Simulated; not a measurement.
**NaTbC: one candidate of a structure search**

Where does this trial cell of NaTbC go when cell and atoms are let free?

Program: an electronic-structure code. Level of theory: DFT PBE, scalar-relativistic, plane waves, PAW; 4f electrons in the core of a trivalent norm-conserving potential. These are calculated values, not measurements.

### 1 Starting point

The structure is tetragonal, space group P4mm (No. 99). The conventional cell has a = 3.171 Å, b = 3.171 Å, c = 6.162 Å, α = 90.00°, β = 90.00°, γ = 90.00°. Na (site symmetry 4mm) has 4 C at 2.26 Å as nearest neighbours. Tb (site symmetry 4mm) has 1 Na at 2.60 Å as nearest neighbours. Around C (site symmetry 4mm) lie 4 Na at 2.26 Å.

Coordinates:

```xyz
3
Lattice="3.1709 0.0000 0.0000 0.0000 3.1709 0.0000 0.0000 0.0000 6.1624" Properties=species:S:1:pos:R:3 pbc="T T T"
Na    0.0000    0.0000    0.9603
Tb    0.0000    0.0000    4.5188
C     1.5854    1.5854    0.6584
```

The cell is invented: random cell by space group and Wyckoff sites (P4mm, No. 99). Lengths come from tabulated atomic sizes and are only a guess.

### 2 Probe: one point on a coarse mesh

Input file input.yaml:

```yaml
crystal:
  lattice:
    - [3.17087383, 0.0, 0.0]
    - [0.0, 3.17087383, 0.0]
    - [0.0, 0.0, 6.16244828]
  atoms:
    - { symbol: Na, position: [0.0, 0.0, 0.15583385] }
    - { symbol: Tb, position: [0.0, 0.0, 0.73327297] }
    - { symbol: C, position: [0.5, 0.5, 0.1068389] }
basis:
  ecutwfc: 690
kpoints:
  mp_grid: { grid: [6, 6, 4] }
hamiltonian:
  xc: pbe
  pseudopotentials:
    kind: paw
    paw: { Tb: "pseudopotentials/pbe/nc/lanthanide_3plus/Tb.nc.paw" }
scf:
  occupations: { method: gaussian, width: 0.1 }
  lower_state_search: "off"
output:
  forces: true
  stress: true
  eigenvalues: true
```

Launch:

```console
dft run input.yaml --threads 1 --pin off --max-ram 2560MiB --backend cpu --events-out ev --progress --plain --runs-dir out
```

The log of the run, cut to the lines that bear on the results:

```text
[...]
SCF converged after 10 iterations
Free energy (F): -2892.315114 eV
[...]
E sigma→0 (E₀):  -2892.308889 eV
Entropy (-TS):   -0.012449 eV (-4.150 meV/atom)
Fermi energy:    7.380406 eV
[...]
--- Forces (eV/Å), atoms counted from 1 ---
  atom   1  Na     0.00000000     0.00000000     2.32914100
  atom   2  Tb    -0.00000000     0.00000000     0.38770567
  atom   3  C     -0.00000000     0.00000000    -2.71696587
[...]
--- Stress (GPa, compression-positive) ---
        6.874942       0.000000       0.000000
        0.000000       6.874942       0.000000
        0.000000       0.000000      -1.375616
  P = ⅓ Tr σ = 4.1248 GPa (41.248 kbar)
--- Band table (eV; the first three rows and the last of 30) ---
  k-point 0: bands = ["-43.6280", "-39.0003", "-16.2392", "-15.4740", "-15.4740", "-15.4054", "-15.1196", "-15.1196", "-2.2746", "4.3562", "5.7802", "6.7786", "8.2847", "8.4859", "8.4859", "11.8767"]
[...]
```

Run time: 6.7 s. Hardware: 1 thread of Arm Neoverse V1, shared host; peak memory 0.31 GiB.

The probe gives pressure 4.1 GPa, largest force 2.72 eV/Å, gap on this mesh none (metal). A guess like this is first relaxed loosely on the coarse mesh.

### 3 Rough relaxation on the coarse mesh

input.yaml, as its differences from that of step 2:

```diff
@@ -25 +25,6 @@
   eigenvalues: true
+relax:
+  adjacent_minimum: "off"
+  f_tol: 0.04
+  max_steps: 70
+  cell: { stress_tol: 0.4 }
```

Launch:

```console
dft run input.yaml --threads 1 --pin off --max-ram 2560MiB --backend cpu --events-out ev --progress --plain --runs-dir out
```

The log of the run:

```text
Warning: RAYON_NUM_THREADS=1 ignored (pool sized by the plan → 1); use --threads N
Tb: read from a norm-conserving record beside PAW files; such a site has no one-centre terms, and under a hybrid no exact exchange with its core (scaled_semilocal), whatever hamiltonian.pseudopotentials.frozen_core_exchange says
Engine: dft, aarch64-unknown-linux-gnu
Pseudopotentials: kind: paw
Pseudopotential: Na, paw, valence charge 9, recommended cutoff 420 eV (normal), Na.paw
Pseudopotential: Tb, nc, valence charge 11, recommended cutoff 680.284656 eV (normal), <dir>
Pseudopotential: C, paw, valence charge 4, recommended cutoff 420 eV (normal), C.paw
Functional definition: PBE
  parameter kappa = 0.804
  parameter beta = 0.06672455060314922
  exchange = pbe_x(kappa = kappa, mu = beta*pi^2/3)
  correlation = pbe_c(beta = beta)
Crystal: 3 atoms, lattice volume = 61.960 Å³
Basis set: ecut = 690 eV, 2539 PW (Γ), exchange–correlation on 60×60×108 points (8 copies of the dense FFT grid, shifted against one another)
Bands: 16, of which v1, the nominal top of the filled ones, is band 12 counted from 1 (11 counted from 0)
Symmetry: 8 space group operations
Space group: P4mm (ITA 99), of the structure as read, at distance tolerance 4.0e-5 Å
k-points: 30 of 144 (time reversal used)
Non-local potential: Na, projectors of the file, l = 0: 3, l = 1: 2, l = 2: 1
Non-local potential: Tb, projectors of the file, l = 0: 2, l = 1: 2, l = 2: 2, l = 3: 1
Non-local potential: C, projectors of the file, l = 0: 2, l = 1: 2, l = 2: 1
PAW form: soft (Blöchl's): semilocal exchange-correlation on the pseudo side does not see the compensation charge
PAW one-centre angular grid: Na, 110 points (default); XC on 64 Gauss nodes
PAW one-centre angular grid: C, 110 points (default); XC on 64 Gauss nodes
Initial density: superposition of atomic densities (chi_scale 0.1, normalization cell, long waves kept (reshape's long-wave potential 0.05 eV rms))
Initial wavefunctions: pseudopotential atomic-orbital guess
Functional: x = pbe(κ = 0.804, μ = 0.2195149727645171), c = pbe(β = 0.06672455060314922)
SCF iter   1: F=—  HF=-2893.782996 eV  |F-HF|=—  |Δ(HF+E_count)|=         —  Δρ=6.96e-2  dr2=1.28e1  ethr=3.10e-3  ⟨swp⟩=6.1  Hψ=2351  notcnv=0
preconditioner: auto → Kerker (q_TF=auto, 2.329 Å⁻¹)  [metal: Δε(μ)=0.009 eV  Ē_g=5.744 eV  σ=0.100 eV  W_gap=0.05  n_scr=16 (ndim 8)  ℏωp=13.3 eV  f_vac=0.000  D(μ)=2.38/eV (n_scr^D=16)]
SCF iter   2: F=—  HF=-2892.663974 eV  |F-HF|=—  |Δ(HF+E_count)|=    1.12e0  Δρ=3.22e-2  dr2=3.41e0  ethr=3.10e-3  ⟨swp⟩=3.4  Hψ=1104  notcnv=0
SCF iter   3: F=—  HF=-2892.395252 eV  |F-HF|=—  |Δ(HF+E_count)|=   2.69e-1  Δρ=2.12e-2  dr2=9.27e-1  ethr=3.10e-3  ⟨swp⟩=3.0  Hψ=759  notcnv=0
SCF iter   4: F=—  HF=-2892.346323 eV  |F-HF|=—  |Δ(HF+E_count)|=   4.89e-2  Δρ=1.10e-2  dr2=3.04e-1  ethr=3.10e-3  ⟨swp⟩=1.6  Hψ=720  notcnv=0
SCF iter   5: F=—  HF=-2892.334163 eV  |F-HF|=—  |Δ(HF+E_count)|=   1.22e-2  Δρ=8.77e-3  dr2=2.28e-1  ethr=1.27e-3  ⟨swp⟩=1.3  Hψ=512  notcnv=0
SCF iter   6: F=—  HF=-2892.317804 eV  |F-HF|=—  |Δ(HF+E_count)|=   1.64e-2  Δρ=3.29e-3  dr2=3.28e-2  ethr=9.51e-4  ⟨swp⟩=1.4  Hψ=499  notcnv=0
SCF iter   7: F=—  HF=-2892.315192 eV  |F-HF|=—  |Δ(HF+E_count)|=   2.61e-3  Δρ=6.72e-4  dr2=1.30e-3  ethr=1.37e-4  ⟨swp⟩=1.1  Hψ=483  notcnv=0
SCF iter   8: F=—  HF=-2892.315117 eV  |F-HF|=—  |Δ(HF+E_count)|=   7.52e-5  Δρ=1.31e-4  dr2=4.78e-5  ethr=5.44e-6  ⟨swp⟩=1.7  Hψ=511  notcnv=0
SCF iter   9: F=—  HF=-2892.315114 eV  |F-HF|=—  |Δ(HF+E_count)|=   3.47e-6  Δρ=3.07e-5  dr2=2.66e-6  ethr=1.99e-7  ⟨swp⟩=1.7  Hψ=514  notcnv=0
SCF iter  10: F=-2892.315114 eV  HF=-2892.315114 eV  |F-HF|=2.06e-8  |Δ(HF+E_count)|=   6.32e-8  Δρ=5.36e-6  dr2=3.34e-8  ethr=4.17e-10  ⟨swp⟩=5.1  Hψ=2528  notcnv=0
SCF 1 converged in 10 iterations: F = -2892.315114 eV  dr2 = 3.34e-8
relax step   1: F+E_penalty+E_count = -2892.31511363 eV  Δ(F+E_penalty+E_count) = +0.000e0 eV  max|allowed force component| = 2.717e0 eV/Å  Δτ_max = 0.0000 Å  P = +4.125 GPa  Ω = 61.960 Å³  (10 SCF iters, dr2 threshold 1.00e-7 eV, accepted)
Crystal: 3 atoms, lattice volume = 62.313 Å³
Basis set: ecut = 690 eV, 2531 PW (Γ), exchange–correlation on 60×60×108 points (8 copies of the dense FFT grid, shifted against one another)
Initial density: handed on by an earlier stage of this run
Initial wavefunctions: those handed on with the density
iter 1 solved again at ethr=1.01e-3 eV; its pass at ethr=3.10e-3 eV (dr2=2.42e-1 eV) is discarded
SCF iter   1: F=—  HF=-2893.306730 eV  |F-HF|=—  |Δ(HF+E_count)|=         —  Δρ=1.45e-2  dr2=2.62e-1  ethr=1.01e-3  ⟨swp⟩=1.4  Hψ=3278  notcnv=0
preconditioner: auto → Kerker (q_TF=auto, 2.327 Å⁻¹)  [metal: Δε(μ)=0.064 eV  Ē_g=5.085 eV  σ=0.100 eV  W_gap=0.32  n_scr=16 (ndim 8)  ℏωp=13.3 eV  f_vac=0.000  D(μ)=2.03/eV (n_scr^D=16)]
SCF iter   2: F=—  HF=-2893.286434 eV  |F-HF|=—  |Δ(HF+E_count)|=   2.03e-2  Δρ=5.79e-3  dr2=1.72e-2  ethr=1.01e-3  ⟨swp⟩=1.3  Hψ=488  notcnv=0
SCF iter   3: F=—  HF=-2893.284079 eV  |F-HF|=—  |Δ(HF+E_count)|=   2.36e-3  Δρ=2.49e-3  dr2=4.38e-3  ethr=7.17e-5  ⟨swp⟩=1.6  Hψ=498  notcnv=0
SCF iter   4: F=—  HF=-2893.283571 eV  |F-HF|=—  |Δ(HF+E_count)|=   5.08e-4  Δρ=5.11e-4  dr2=2.94e-4  ethr=1.82e-5  ⟨swp⟩=2.7  Hψ=796  notcnv=0
SCF iter   5: F=—  HF=-2893.283580 eV  |F-HF|=—  |Δ(HF+E_count)|=   8.95e-6  Δρ=1.27e-4  dr2=1.92e-5  ethr=1.22e-6  ⟨swp⟩=2.1  Hψ=601  notcnv=0
SCF iter   6: F=—  HF=-2893.283584 eV  |F-HF|=—  |Δ(HF+E_count)|=   4.14e-6  Δρ=6.59e-5  dr2=3.87e-6  ethr=8.02e-8  ⟨swp⟩=2.0  Hψ=819  notcnv=0
SCF iter   7: F=—  HF=-2893.283584 eV  |F-HF|=—  |Δ(HF+E_count)|=   6.75e-8  Δρ=2.35e-5  dr2=5.82e-7  ethr=1.61e-8  ⟨swp⟩=2.1  Hψ=799  notcnv=0
SCF iter   8: F=-2893.283584 eV  HF=-2893.283584 eV  |F-HF|=3.78e-8  |Δ(HF+E_count)|=   6.53e-8  Δρ=6.68e-6  dr2=8.73e-8  ethr=1.25e-9  ⟨swp⟩=6.1  Hψ=2229  notcnv=0
SCF 2 converged in 8 iterations: F = -2893.283584 eV  dr2 = 8.73e-8
relax step   2: F+E_penalty+E_count = -2893.28358401 eV  Δ(F+E_penalty+E_count) = -9.685e-1 eV  max|allowed force component| = 3.218e0 eV/Å  Δτ_max = 0.1979 Å  P = +0.709 GPa  Ω = 62.313 Å³  energy of the carried Pulay correction = -1.214e-5 eV  (8 SCF iters, dr2 threshold 3.00e-7 eV, accepted)
Crystal: 3 atoms, lattice volume = 61.767 Å³
iter 1 solved again at ethr=1.06e-3 eV; its pass at ethr=3.10e-3 eV (dr2=2.54e-1 eV) is discarded
SCF iter   1: F=—  HF=-2894.258662 eV  |F-HF|=—  |Δ(HF+E_count)|=         —  Δρ=1.49e-2  dr2=2.65e-1  ethr=1.06e-3  ⟨swp⟩=1.5  Hψ=3047  notcnv=0
preconditioner: auto → Kerker (q_TF=auto, 2.331 Å⁻¹)  [metal: Δε(μ)=0.087 eV  Ē_g=5.371 eV  σ=0.100 eV  W_gap=0.42  n_scr=16 (ndim 8)  ℏωp=13.4 eV  f_vac=0.000  D(μ)=1.95/eV (n_scr^D=16)]
SCF iter   2: F=—  HF=-2894.234496 eV  |F-HF|=—  |Δ(HF+E_count)|=   2.42e-2  Δρ=6.56e-3  dr2=3.87e-2  ethr=1.06e-3  ⟨swp⟩=2.0  Hψ=665  notcnv=0
SCF iter   3: F=—  HF=-2894.231896 eV  |F-HF|=—  |Δ(HF+E_count)|=   2.60e-3  Δρ=3.87e-3  dr2=9.04e-3  ethr=1.61e-4  ⟨swp⟩=1.8  Hψ=530  notcnv=0
SCF iter   4: F=—  HF=-2894.231495 eV  |F-HF|=—  |Δ(HF+E_count)|=   4.01e-4  Δρ=6.60e-4  dr2=5.73e-4  ethr=3.76e-5  ⟨swp⟩=2.4  Hψ=733  notcnv=0
SCF iter   5: F=—  HF=-2894.231539 eV  |F-HF|=—  |Δ(HF+E_count)|=   4.38e-5  Δρ=2.07e-4  dr2=4.90e-5  ethr=2.39e-6  ⟨swp⟩=2.3  Hψ=622  notcnv=0
SCF iter   6: F=—  HF=-2894.231537 eV  |F-HF|=—  |Δ(HF+E_count)|=   2.10e-6  Δρ=9.31e-5  dr2=1.58e-5  ethr=2.04e-7  ⟨swp⟩=2.6  Hψ=620  notcnv=0
SCF iter   7: F=—  HF=-2894.231536 eV  |F-HF|=—  |Δ(HF+E_count)|=   9.86e-7  Δρ=3.46e-5  dr2=1.34e-6  ethr=6.57e-8  ⟨swp⟩=2.7  Hψ=861  notcnv=0
SCF iter   8: F=-2894.231536 eV  HF=-2894.231536 eV  |F-HF|=7.17e-8  |Δ(HF+E_count)|=   2.47e-7  Δρ=7.52e-6  dr2=1.33e-7  ethr=1.25e-9  ⟨swp⟩=6.2  Hψ=2247  notcnv=0
SCF 3 converged in 8 iterations: F = -2894.231536 eV  dr2 = 1.33e-7
relax step   3: F+E_penalty+E_count = -2894.23153559 eV  Δ(F+E_penalty+E_count) = -9.480e-1 eV  max|allowed force component| = 3.215e0 eV/Å  Δτ_max = 0.1950 Å  P = -0.699 GPa  Ω = 61.767 Å³  energy of the carried Pulay correction = +6.674e-6 eV  (8 SCF iters, dr2 threshold 3.00e-7 eV, accepted)
[... from here on, the SCF cycles and remarks between the steps are left out ...]
relax step   4: F+E_penalty+E_count = -2895.05851748 eV  Δ(F+E_penalty+E_count) = -8.270e-1 eV  max|allowed force component| = 2.307e0 eV/Å  Δτ_max = 0.1950 Å  P = -0.182 GPa  Ω = 61.254 Å³  energy of the carried Pulay correction = +2.452e-5 eV  (8 SCF iters, dr2 threshold 3.00e-7 eV, accepted)
relax step   5: F+E_penalty+E_count = -2895.56829000 eV  Δ(F+E_penalty+E_count) = -5.098e-1 eV  max|allowed force component| = 1.338e0 eV/Å  Δτ_max = 0.1947 Å  P = +2.739 GPa  Ω = 60.932 Å³  energy of the carried Pulay correction = +3.581e-5 eV  (8 SCF iters, dr2 threshold 3.00e-7 eV, accepted)
relax step   6: F+E_penalty+E_count = -2895.87854183 eV  Δ(F+E_penalty+E_count) = -3.103e-1 eV  max|allowed force component| = 7.057e-1 eV/Å  Δτ_max = 0.1970 Å  P = +6.589 GPa  Ω = 62.153 Å³  energy of the carried Pulay correction = -6.659e-6 eV  (8 SCF iters, dr2 threshold 3.00e-7 eV, accepted)
relax step   7: F+E_penalty+E_count = -2895.97377911 eV  Δ(F+E_penalty+E_count) = -9.524e-2 eV  max|allowed force component| = 1.280e0 eV/Å  Δτ_max = 0.1156 Å  P = +6.466 GPa  Ω = 65.935 Å³  energy of the carried Pulay correction = -1.330e-4 eV  (7 SCF iters, dr2 threshold 3.00e-7 eV, accepted)
relax step   8: F+E_penalty+E_count = -2896.14028789 eV  Δ(F+E_penalty+E_count) = -1.665e-1 eV  max|allowed force component| = 4.386e-1 eV/Å  Δτ_max = 0.0743 Å  P = +3.012 GPa  Ω = 70.418 Å³  energy of the carried Pulay correction = -2.735e-4 eV  (8 SCF iters, dr2 threshold 3.00e-7 eV, accepted)
relax step   9: F+E_penalty+E_count = -2896.18281430 eV  Δ(F+E_penalty+E_count) = -4.253e-2 eV  max|allowed force component| = 6.755e-2 eV/Å  Δτ_max = 0.0469 Å  P = +0.474 GPa  Ω = 73.443 Å³  energy of the carried Pulay correction = -3.631e-4 eV  (7 SCF iters, dr2 threshold 3.00e-7 eV, accepted)
relax step  10: F+E_penalty+E_count = -2896.18443645 eV  Δ(F+E_penalty+E_count) = -1.622e-3 eV  max|allowed force component| = 4.180e-2 eV/Å  Δτ_max = 0.0290 Å  P = -0.024 GPa  Ω = 74.601 Å³  energy of the carried Pulay correction = -3.964e-4 eV  (6 SCF iters, dr2 threshold 3.00e-7 eV, accepted)
relax step  11: F+E_penalty+E_count = -2896.18478559 eV  Δ(F+E_penalty+E_count) = -3.491e-4 eV  max|allowed force component| = 7.090e-3 eV/Å  Δτ_max = 0.0104 Å  P = -0.016 GPa  Ω = 74.380 Å³  energy of the carried Pulay correction = -3.900e-4 eV  (6 SCF iters, dr2 threshold 1.09e-7 eV, accepted)
Basis set: ecut = 690 eV, 3045 PW (Γ), exchange–correlation on 60×60×120 points (8 copies of the dense FFT grid, shifted against one another)
Initial wavefunctions: pseudopotential atomic-orbital guess (no wavefunctions were taken with the density)
iter 1 solved again at ethr=9.01e-8 eV; its pass at ethr=3.10e-3 eV (dr2=2.16e-5 eV) is discarded
SCF iter   1: F=—  HF=-2896.188116 eV  |F-HF|=—  |Δ(HF+E_count)|=         —  Δρ=3.49e-4  dr2=6.20e-6  ethr=9.01e-8  ⟨swp⟩=5.2  Hψ=3958  notcnv=0
preconditioner: auto → none  [insulator: Δε(μ)=0.102 eV  Ē_g=5.725 eV  σ=0.100 eV  W_gap=0.53  n_scr=16 (ndim 8)  ℏωp=12.2 eV  f_vac=0.000  D(μ)=1.04/eV (n_scr^D=2)  ε∞_Penn≈5.5]
SCF iter   2: F=—  HF=-2896.188459 eV  |F-HF|=—  |Δ(HF+E_count)|=   3.42e-4  Δρ=1.74e-4  dr2=1.62e-6  ethr=2.58e-8  ⟨swp⟩=2.0  Hψ=741  notcnv=0
SCF iter   3: F=—  HF=-2896.188546 eV  |F-HF|=—  |Δ(HF+E_count)|=   8.71e-5  Δρ=5.27e-5  dr2=6.28e-7  ethr=6.76e-9  ⟨swp⟩=2.1  Hψ=753  notcnv=0
SCF iter   4: F=—  HF=-2896.188554 eV  |F-HF|=—  |Δ(HF+E_count)|=   7.97e-6  Δρ=9.42e-6  dr2=9.69e-8  ethr=2.62e-9  ⟨swp⟩=2.3  Hψ=696  notcnv=0
SCF iter   5: F=—  HF=-2896.188554 eV  |F-HF|=—  |Δ(HF+E_count)|=   1.53e-7  Δρ=3.45e-6  dr2=4.07e-9  ethr=4.04e-10  ⟨swp⟩=2.1  Hψ=589  notcnv=0
SCF iter   6: F=-2896.188554 eV  HF=-2896.188554 eV  |F-HF|=7.37e-10  |Δ(HF+E_count)|=   1.78e-8  Δρ=8.61e-7  dr2=2.00e-10  ethr=8.00e-12  ⟨swp⟩=5.8  Hψ=2049  notcnv=0
SCF 12 converged in 6 iterations: F = -2896.188554 eV  dr2 = 2.00e-10
relax step  12: F+E_penalty+E_count = -2896.18855398 eV  Δ(F+E_penalty+E_count) = -3.768e-3 eV  max|allowed force component| = 6.996e-3 eV/Å  Δτ_max = 0.0000 Å  P = +0.091 GPa  Ω = 74.380 Å³  stress off target by 1.48e-1 GPa  SCF on the basis re-selected at this cell (its energy is not comparable with the rows above)  (6 SCF iters)
basis re-selected at this cell: Δ(F+E_penalty+E_count) = -3.768e-3 eV, ΔP = +0.107 GPa vs the last step (what re-selecting the basis moved, of the pressure what is left beyond the Pulay correction that the steps carried, after the strain that the cell walked since its last selection, with what the two solves' SCF thresholds leave and, on support functions, any second-order correction that the steps lacked; it is no measure of the basis error at this ecutwfc). The dense FFT grid was sized anew with the basis: this SCF ran on 30×30×60 points, the steps before it on 30×30×54, so part of this shift can come from that change (see relax.cell in the input reference). This SCF's stress stands 1.48e-1 GPa from its target on what of the cell is left free (relax.cell.stress_tol is 4.00e-1 GPa) and its largest allowed force component is 7.00e-3 eV/Å (relax.f_tol is 4.00e-2 eV/Å): within both
SCF converged after 6 iterations
Free energy (F): -2896.188554 eV
Harris-Foulkes:  -2896.188554 eV  (|F-HF|=7.37e-10)
Internal energy: -2896.183356 eV  (E = F + TS)
E sigma→0 (E₀):  -2896.185955 eV
Entropy (-TS):   -0.005198 eV (-1.733 meV/atom)
Fermi energy:    5.670216 eV
--- Per-component energies (eV) ---
  E_band       = -363.729858
  E_kinetic    = 486.003585
  E_local      = -2282.638974  (includes V_loc(G=0)·N_el)
  E_nonlocal   = 174.264067
  E_hartree    = 804.755959
  E_xc         = -379.404868
  E_vxc        = -305.635729  (∫ρ·V_xc dr)
  E_paw        = -361.350055  (= ΣΔE_a)
  E_vpaw       = -45.234755  (= ΣTr[D̂ρ^β])
  E_aug_tail   = 0.000003  (compensation charges beyond the density's cutoff)
  E_ewald      = -1337.813073
  E_smearing   = -0.005198  (= −TS)
  E_closure    = -0.000000  (closes the sum)
  Σ components = -2896.188554   (vs F -2896.188554, Δ=0.00e0)
--- Forces (eV/Å), atoms counted from 1 ---
  atom   1  Na    -0.00000000     0.00000000    -0.00211393
  atom   2  Tb     0.00000000     0.00000000     0.00699743
  atom   3  C     -0.00000000    -0.00000000    -0.00487977
  max |Σ_I F_I| component: 3.73e-6 eV/Å
--- Stress (GPa, compression-positive) ---
        0.062546       0.000000      -0.000000
        0.000000       0.062546      -0.000000
       -0.000000      -0.000000       0.147595
  P = ⅓ Tr σ = 0.0909 GPa (0.909 kbar)
--- Band table (eV; the first three rows and the last of 30) ---
  k-point 0: bands = ["-47.3258", "-39.1361", "-19.2625", "-19.2121", "-19.2121", "-16.2042", "-15.5159", "-15.5159", "-3.7248", "3.0929", "4.1119", "6.2511", "6.5611", "6.5611", "8.6988", "10.8596"]
  k-point 1: bands = ["-47.3258", "-39.1361", "-19.2616", "-19.2121", "-19.2121", "-16.2060", "-15.5159", "-15.5159", "-3.7190", "2.9151", "4.4718", "6.2532", "6.5606", "6.5606", "7.9508", "11.5659"]
  k-point 2: bands = ["-47.3258", "-39.1361", "-19.2606", "-19.2121", "-19.2121", "-16.2078", "-15.5159", "-15.5159", "-3.7133", "2.7880", "4.8414", "6.2552", "6.5601", "6.5601", "7.3432", "11.5618"]
  k-point 29: bands = ["-47.3194", "-39.0236", "-19.2647", "-19.2647", "-19.2470", "-16.2192", "-16.2192", "-16.0064", "-3.0963", "4.4083", "4.4083", "5.2561", "8.6138", "8.6138", "8.7301", "11.2881"]
--- Relaxed structure (11 steps of the walk, 11 accepted, 1 SCFs on fresh bases) ---
  F+E_penalty+E_count = -2896.18855398 eV   max|allowed force component| = 6.996e-3 eV/Å   (the final SCF, on the basis selected at the relaxed cell)
  cell:  # Å, volume = 74.3801 Å³
    - [3.3089512305892232, -3.8582383402519815e-34, -3.0094259053965457e-33]
    - [-4.629886008302378e-34, 3.3089512305892232, 0.0]
    - [-5.848681621778179e-33, 0.0, 6.7932230213074565]
  atoms:
    - { symbol: Na, position: [1.17427080318382e-33, 8.236092143148846e-84, 0.26577135958776843] }
    - { symbol: Tb, position: [7.339192519898843e-35, -3.2944368572595385e-83, 0.8160086457844196] }
    - { symbol: C, position: [0.5, 0.5, -0.08583428537218793] }
```

It took 93 s on 1 thread of Arm Neoverse V1, shared host; peak memory 0.38 GiB.

Relaxation path:

| step | energy from step 1 (eV/cell) | largest force component (eV/Å) | pressure (GPa) | volume (Å³) |
| --- | --- | --- | --- | --- |
| 1 | 0.0000 | 2.7169 | 4.12 | 61.96 |
| 2 | -0.9685 | 3.2178 | 0.71 | 62.31 |
| 3 | -1.9164 | 3.2151 | -0.70 | 61.77 |
| 4 | -2.7434 | 2.3072 | -0.18 | 61.25 |
| 5 | -3.2532 | 1.3383 | 2.74 | 60.93 |
| 6 | -3.5634 | 0.7057 | 6.59 | 62.15 |
| 7 | -3.6587 | 1.2803 | 6.47 | 65.94 |
| 8 | -3.8252 | 0.4386 | 3.01 | 70.42 |
| 9 | -3.8677 | 0.0676 | 0.47 | 73.44 |
| 10 | -3.8693 | 0.0418 | -0.02 | 74.60 |
| 11 | -3.8697 | 0.0071 | -0.02 | 74.38 |
| 12 | -3.8734 | 0.0070 | 0.09 | 74.38 |

Step 1 is the start. Step 12 repeats the geometry before it on a plane-wave basis chosen anew for that cell, so its energy need not be comparable with the rows above.

|  | before | after | change |
| --- | --- | --- | --- |
| a (Å) | 3.171 | 3.309 | +4.4 % |
| b (Å) | 3.171 | 3.309 | +4.4 % |
| c (Å) | 6.162 | 6.793 | +10.2 % |
| volume (Å³/atom) | 20.65 | 24.79 | +20.0 % |
| shortest distance (Å) | 2.262 | 2.433 | +7.5 % |
| space group (0.01 Å) | P4mm | P4mm | same |

Forces and stress were held to the start's 8 operations: a distortion of lower symmetry was not tested.

(Continued in part 2 of 2.)
